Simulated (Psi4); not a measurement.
# A workflow on CH4BFO2 (SMILES COB(O)F)

We compute a series of 16 runs (MP2/def2-SVP, UMP2/def2-SVP) of CH4BFO2 and its partners. 

The results are computed with Psi4 1.11.

### 1 The system as given

The species is CH4BFO2 (9 atoms), meant as a singlet with charge 0. SMILES: `COB(O)F`. The shape is that of a PBE0-D4/def2-TZVP optimisation. This is one conformer, not always the lowest.

Bond lengths: C1–O2 1.414 Å, O2–B3 1.344 Å, B3–O4 1.361 Å, B3–F5 1.336 Å, C1–H6 1.092 Å, C1–H7 1.091 Å, C1–H8 1.092 Å, O4–H9 0.959 Å. Some angles: C1–O2–B3 122.2°, O2–B3–O4 122.7°, O2–B3–F5 117.4°, O4–B3–F5 119.9°, O2–C1–H6 108.8°, O2–C1–H7 111.8°, O2–C1–H8 108.7°, B3–O4–H9 112.6°, H6–C1–H7 109.3°, H6–C1–H8 108.7°.

### 2 A single-point energy at MP2/def2-SVP (density fitting, density fitting for correlation) (run 1)

File input.inp:

```
memory 1.6 GB

molecule molecule1 {
  C
  O 1 1.413915
  B 2 1.344221 1 122.21458
  O 3 1.361274 2 122.66893 1 0.02852
  F 3 1.336455 2 117.40315 1 -179.98137
  H 1 1.091711 2 108.79783 3 120.17975
  H 1 1.091366 6 109.3331 2 122.37959
  H 1 1.091579 7 109.34977 6 -118.95127
  H 4 0.959414 3 112.64112 5 -0.02887
  symmetry c1
}

set {
  basis def2-SVP
  num_frozen_docc 5
}

energy_value, wavefunction = energy("mp2", return_wfn=True)
```

Run with:

```console
$ psi4 -i input.inp -o input.out -n 1
```

input.out, shortened:

```text
[...]
  Running in c1 symmetry.
[...]
  Nuclear repulsion =  174.221096999594295
[...]
  Multiplicity = 1
[...]
  Nalpha       = 20
  Nbeta        = 20
[...]
    Number of basis functions: 90
[...]
   @DF-RHF iter   1:  -313.84814785229798   -1.01764e+00   6.06869e-03 DIIS/ADIIS
[...]
   @DF-RHF iter  12:  -313.97349175777242   -1.08002e-12   4.21778e-09 DIIS
[...]
    Orbital Energies [Eh]
    ---------------------
    Doubly Occupied:
       1A    -26.279682     2A    -20.576835     3A    -20.560943
       4A    -11.288722     5A     -7.703278     6A     -1.578345
       7A     -1.379943     8A     -1.348848     9A     -0.941077
      10A     -0.782801    11A     -0.757430    12A     -0.716536
      13A     -0.683286    14A     -0.644445    15A     -0.633113
      16A     -0.612187    17A     -0.574673    18A     -0.549648
      19A     -0.502099    20A     -0.470580
[...]
  @DF-RHF Final Energy:  -313.97349175777242
   => Energetics <=
    Nuclear Repulsion Energy =            174.2210969995942946
    One-Electron Energy =                -779.2202287056952628
    Two-Electron Energy =                 291.0256399483286032
    Total Energy =                       -313.9734917577724218
[...]
 Multipole Moments:
 ------------------------------------------------------------------------------------
     Multipole            Electronic (a.u.)      Nuclear  (a.u.)        Total (a.u.)
 ------------------------------------------------------------------------------------
 L = 1.  Multiply by 2.5417464519 to convert [e a0] to [Debye]
 Dipole X            :         -0.0004682            0.0010787            0.0006105
 Dipole Y            :         -1.5079963            0.9383851           -0.5696112
 Dipole Z            :          6.9855643           -7.5510430           -0.5654787
 Magnitude           :                                                    0.8026353
[...]
```

Wall time 1.6 s (1 thread of Intel Xeon 6975P-C (Granite Rapids), shared host); peak memory 0.22 GiB.

### 3 The distorted shape: the energy at MP2/def2-SVP (density fitting, density fitting for correlation) (run 2)

File calc.py:

```python
import psi4

psi4.set_memory('1600 MB')
psi4.set_num_threads(1)
psi4.core.set_output_file('psi4.out', False)

m = psi4.geometry("""
C     -0.541309     0.336933    -1.164614
O     -0.379009     0.535233     0.225886
B      0.428391    -0.239467     0.970786
O      1.040400    -1.114300     0.524700
F      0.509491     0.033333     2.276586
H     -1.593509     0.130833    -1.370114
H      0.067291    -0.492067    -1.529914
H     -0.255109     1.252633    -1.685314
H      1.567700    -1.570100     1.184000
units angstrom
symmetry c1
""")

options = {'basis': 'def2-SVP', 'num_frozen_docc': 5}
psi4.set_options(options)

E = psi4.energy("mp2")
print(f'mp2 energy: {E:.10f} Eh')
```

Run with:

```console
$ python calc.py
```

psi4.out, shortened:

```text
[...]
  Running in c1 symmetry.
[...]
  Nuclear repulsion =  180.273933705898202
[...]
  Multiplicity = 1
[...]
  Nalpha       = 20
  Nbeta        = 20
[...]
    Number of basis functions: 90
[...]
   @DF-RHF iter   1:  -313.79611863188478   -6.56086e-01   6.23648e-03 ADIIS/DIIS
[...]
   @DF-RHF iter  12:  -313.92621633980025   -4.54747e-13   4.77517e-09 DIIS
[...]
    Orbital Energies [Eh]
    ---------------------
    Doubly Occupied:
       1A    -26.260545     2A    -20.584267     3A    -20.538838
       4A    -11.281589     5A     -7.663679     6A     -1.567094
       7A     -1.444018     8A     -1.345587     9A     -0.931305
      10A     -0.830635    11A     -0.759399    12A     -0.721500
      13A     -0.689166    14A     -0.635682    15A     -0.623056
      16A     -0.610632    17A     -0.586022    18A     -0.581995
      19A     -0.490007    20A     -0.457127
[...]
  @DF-RHF Final Energy:  -313.92621633980025
   => Energetics <=
    Nuclear Repulsion Energy =            180.2739337058982017
    One-Electron Energy =                -791.1960128640232597
    Two-Electron Energy =                 296.9958628183247811
    Total Energy =                       -313.9262163398002485
[...]
 Multipole Moments:
 ------------------------------------------------------------------------------------
     Multipole            Electronic (a.u.)      Nuclear  (a.u.)        Total (a.u.)
 ------------------------------------------------------------------------------------
 L = 1.  Multiply by 2.5417464519 to convert [e a0] to [Debye]
 Dipole X            :          2.0425383           -1.5221965            0.5203418
 Dipole Y            :         -0.5492653           -0.2534098           -0.8026751
 Dipole Z            :          6.8296296           -7.4171100           -0.5874804
 Magnitude           :                                                    1.1225757
[...]
```

Standard output:

```text
mp2 energy: -314.6916458701 Eh
```

Wall time 1.6 s (1 thread of Intel Xeon 6975P-C (Granite Rapids), shared host); peak memory 0.22 GiB.

Runs 3 to 8 aren't shown in full; the table further down has their settings and results.

### 4 The distorted shape: the energy at UMP2/def2-SVP (density fitting, density fitting for correlation) (run 9)

File calc.in:

```
memory 1600 MB

molecule molecule1 {
  0 1
  C     -1.225303     1.314665    -0.666058
  O     -1.063003     1.512965     0.724442
  B     -0.255603     0.738265     1.469342
  O      1.040400    -1.114300     0.524700
  F     -0.174503     1.011065     2.775142
  H     -2.277503     1.108565    -0.871558
  H     -0.616703     0.485665    -1.031358
  H     -0.939103     2.230365    -1.186758
  H      1.567700    -1.570100     1.184000
  symmetry c1
}

set {
  reference       uhf
  guess_mix       true
  num_frozen_docc 5
}

set reference uhf
set stability_analysis follow
set max_attempts 5
energy("scf/def2-SVP")
set stability_analysis none
set guess read
set guess_mix false

energy("mp2/def2-SVP")
print_variables()
```

Run with:

```console
$ psi4 -n 1 calc.in calc.out
```

calc.out, shortened:

```text
[...]
  Running in c1 symmetry.
[...]
  Nuclear repulsion =  154.306762664223243
[...]
  Multiplicity = 1
[...]
  Nalpha       = 20
  Nbeta        = 20
[...]
    Number of basis functions: 90
[...]
   @DF-UHF iter   1:  -313.49863864273425   -1.35816e+00   7.80250e-03 DIIS/ADIIS
[...]
   @DF-UHF iter   7:  -313.78731522331697   -5.17275e-12   8.78009e-09 DIIS
[...]
   @S^2 Observed:                7.890189049E-01
[...]
    Orbital Energies [Eh]
    ---------------------
    Alpha Occupied:
       1A    -26.292448     2A    -20.584881     3A    -20.573190
       4A    -11.298740     5A     -7.723384     6A     -1.587833
       7A     -1.385751     8A     -1.205963     9A     -0.953185
      10A     -0.779245    11A     -0.725382    12A     -0.697095
      13A     -0.682604    14A     -0.640559    15A     -0.627983
      16A     -0.619848    17A     -0.528110    18A     -0.497126
      19A     -0.486880    20A     -0.368627
    Alpha Virtual:
      21A      0.129650    22A      0.146903    23A      0.193411
      24A      0.205744    25A      0.254182    26A      0.256653
[...]
  @DF-UHF Final Energy:  -313.78731522331697
   => Energetics <=
    Nuclear Repulsion Energy =            154.3067626642232426
    One-Electron Energy =                -739.2853489034005179
    Two-Electron Energy =                 271.1912710158603090
    Total Energy =                       -313.7873152233169662
  UHF NO Occupations:
  HONO-2 :   18  A 1.9991912
  HONO-1 :   19  A 1.9986542
[...]
 Multipole Moments:
 ------------------------------------------------------------------------------------
     Multipole            Electronic (a.u.)      Nuclear  (a.u.)        Total (a.u.)
 ------------------------------------------------------------------------------------
 L = 1.  Multiply by 2.5417464519 to convert [e a0] to [Debye]
 Dipole X            :          1.3165083           -1.1552787            0.1612296
 Dipole Y            :          0.4073821           -0.7778988           -0.3705167
 Dipole Z            :          7.0742667           -7.6845526           -0.6102859
 Magnitude           :                                                    0.7319334
[...]
```

It took 3.3 s on 1 thread of Intel Xeon 6975P-C (Granite Rapids), shared host; peak memory 0.24 GiB.

Runs 10 to 15 aren't shown in full; the table further down has their settings and results.

(Part 1 of 2 ends here.)
